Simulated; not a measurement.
# CsReAs4: one candidate of a structure search, part 3 of 3

The task: take a trial cell of CsReAs4 to zero force and stress.

DFT PBE, scalar-relativistic, plane waves, PAW. Earlier steps stand in the parts before.

## 8. Relaxation repeated from the relaxed cell

Input file input.yaml:

```yaml
crystal:
  lattice:
    - [0.0, 4.3527324162, 4.3527324162]
    - [4.3527324162, 0.0, 4.3527324162]
    - [4.3527324162, 4.3527324162, 0.0]
  atoms:
    - { symbol: Cs, position: [0.5, 0.5, 0.5] }
    - { symbol: Re, position: [0.75, 0.75, 0.75], spin: 4.32 }
    - { symbol: As, position: [0.1032854238, 0.6901437287, 0.1032854238] }
    - { symbol: As, position: [0.1032854238, 0.1032854238, 0.1032854238] }
    - { symbol: As, position: [0.6901437287, 0.1032854238, 0.1032854238] }
    - { symbol: As, position: [0.1032854238, 0.1032854238, 0.6901437287] }
basis:
  ecutwfc: 420
kpoints:
  mp_grid: { grid: [8, 8, 8] }
hamiltonian:
  xc: pbe
scf:
  occupations: { method: gaussian, width: 0.1 }
output:
  forces: true
  stress: true
  eigenvalues: true
  populations: true
magnetization:
  spin_polarized: true
relax:
  adjacent_minimum: "off"
  f_tol: 0.01
  max_steps: 80
  cell: { stress_tol: 0.05 }
```

On the command line:

```sh
$ dft run input.yaml --threads 1 --pin off --max-ram 2560MiB --backend cpu --events-out ev --progress --plain --runs-dir out
```

What it wrote (excerpt; [...] marks lines left out):

```text
Warning: RAYON_NUM_THREADS=1 ignored (pool sized by the plan → 1); use --threads N
[...]
Pseudopotentials: kind: paw
Pseudopotential: Cs, paw, valence charge 9, recommended cutoff 420 eV (normal), Cs.paw
Pseudopotential: Re, paw, valence charge 15, recommended cutoff 420 eV (normal), Re.paw
Pseudopotential: As, paw, valence charge 15, recommended cutoff 420 eV (normal), As.paw
Functional definition: PBE
[...]
Crystal: 6 atoms, lattice volume = 164.936 Å³
[...]
    - { symbol: As, position: [0.6901437286749998, 0.103285423775, 0.103285423775] }
    - { symbol: As, position: [0.103285423775, 0.103285423775, 0.6901437286749998] }
--- Löwdin populations: 6 sites ---
  site symbol       q [e]    m [muB]
     0     Cs      8.3286     0.0153
     1     Re     14.8679     4.3414
     2     As     15.1027    -0.0837
     3     As     15.1027    -0.0837
     4     As     15.1027    -0.0837
     5     As     15.1027    -0.0837
  spilling = 0.004673 (of n_electrons = 84.000000)
```

Run time: 1.7 min. Hardware: 1 thread of Arm Neoverse V2, shared host; peak memory 0.67 GiB.

The steps of the relaxation:

| step | E - E(step 1) (eV/cell) | largest force component (eV/Å) | pressure (GPa) | volume (Å³) |
| --- | --- | --- | --- | --- |
| 1 | 0.0000 | 0.0012 | 0.03 | 164.94 |
| 2 | 0.0000 | 0.0012 | 0.03 | 164.94 |

Step 1 is the start. Step 2 repeats the geometry before it on a plane-wave basis chosen anew for that cell, so its energy need not be comparable with the rows above.

Lengths and angles in the start's conventional setting:

|  | before | after | change |
| --- | --- | --- | --- |
| a (Å) | 8.705 | 8.705 | 0.0 % |
| b (Å) | 8.705 | 8.705 | 0.0 % |
| c (Å) | 8.705 | 8.705 | 0.0 % |
| volume (Å³/atom) | 27.49 | 27.49 | 0.0 % |
| shortest distance (Å) | 2.543 | 2.543 | 0.0 % |
| space group (0.01 Å) | F-43m | F-43m | same |

Forces and stress were held to the start's 24 operations: a distortion of lower symmetry was not tested.

By site:

```tsv
atom	moment in the atom's sphere (μB)	Löwdin electrons
Cs1	0.01	8.33
Re2	3.93	14.87
As3	-0.02	15.10
As4	-0.02	15.10
As5	-0.02	15.10
As6	-0.02	15.10
```

The Löwdin counts miss 0.39 of the 84 electrons, which the atomic orbitals do not span, so they are no charges.

## 9. A run with other settings

Changes to input.yaml since step 8:

```diff
@@ -15,3 +15,3 @@
 kpoints:
-  mp_grid: { grid: [8, 8, 8] }
+  mp_grid: { grid: [0, 8, 8] }
 hamiltonian:
@@ -20,7 +20,7 @@
   occupations: { method: gaussian, width: 0.1 }
+  max_iter: 100
 output:
   forces: true
+  eigenvalues: true
   stress: true
-  eigenvalues: true
-  populations: true
 magnetization:
```

On the command line:

```sh
$ dft run input.yaml --threads 1 --pin off --max-ram 2560MiB --backend cpu --events-out ev --progress --plain --runs-dir out
```

What it wrote:

```text
Error: invalid value for `kpoints.mp_grid.grid`: each dimension must be in 1..=255
```

Run time: 0.08 s. Hardware: 1 thread of Arm Neoverse V2, shared host; peak memory 0.079 GiB.

## 10. Diagnosis

The program refused the input before any cycle. Its message: «invalid value for `kpoints.mp_grid.grid`: each dimension must be in 1..=255»

In the input, kpoints.mp_grid.grid is [0, 8, 8]. No mesh follows from the k-point block as it stands.

What to do: set kpoints.mp_grid.grid to [8, 8, 8].

## 11. What came out

The summary covers parts 1 to 3. Changes of volume or cell count from the first structure of part 1.

```
                              quantity                                                                      value
symmetry at the end (tolerance 0.05 Å)                                                space group F-43m (No. 216)
                     conventional cell  a = 8.705 Å, b = 8.705 Å, c = 8.705 Å, α = 90.00°, β = 90.00°, γ = 90.00°
                                volume                                                              27.49 Å³/atom
              energy over the elements                                                              +0.99 eV/atom
                       gap on the mesh                                                               none (metal)
                          total moment                                                               4.00 μB/cell
```

In words: The space group F-43m (No. 216) is kept, and the volume per atom shrinks by 16.7 % from the first guess. The formation energy is positive, so the separate elements lie lower. No finished test with a distortion of lower symmetry is shown, so the end may be a saddle point. Spin-orbit coupling is left out for Re. Other magnetic orders were not searched.
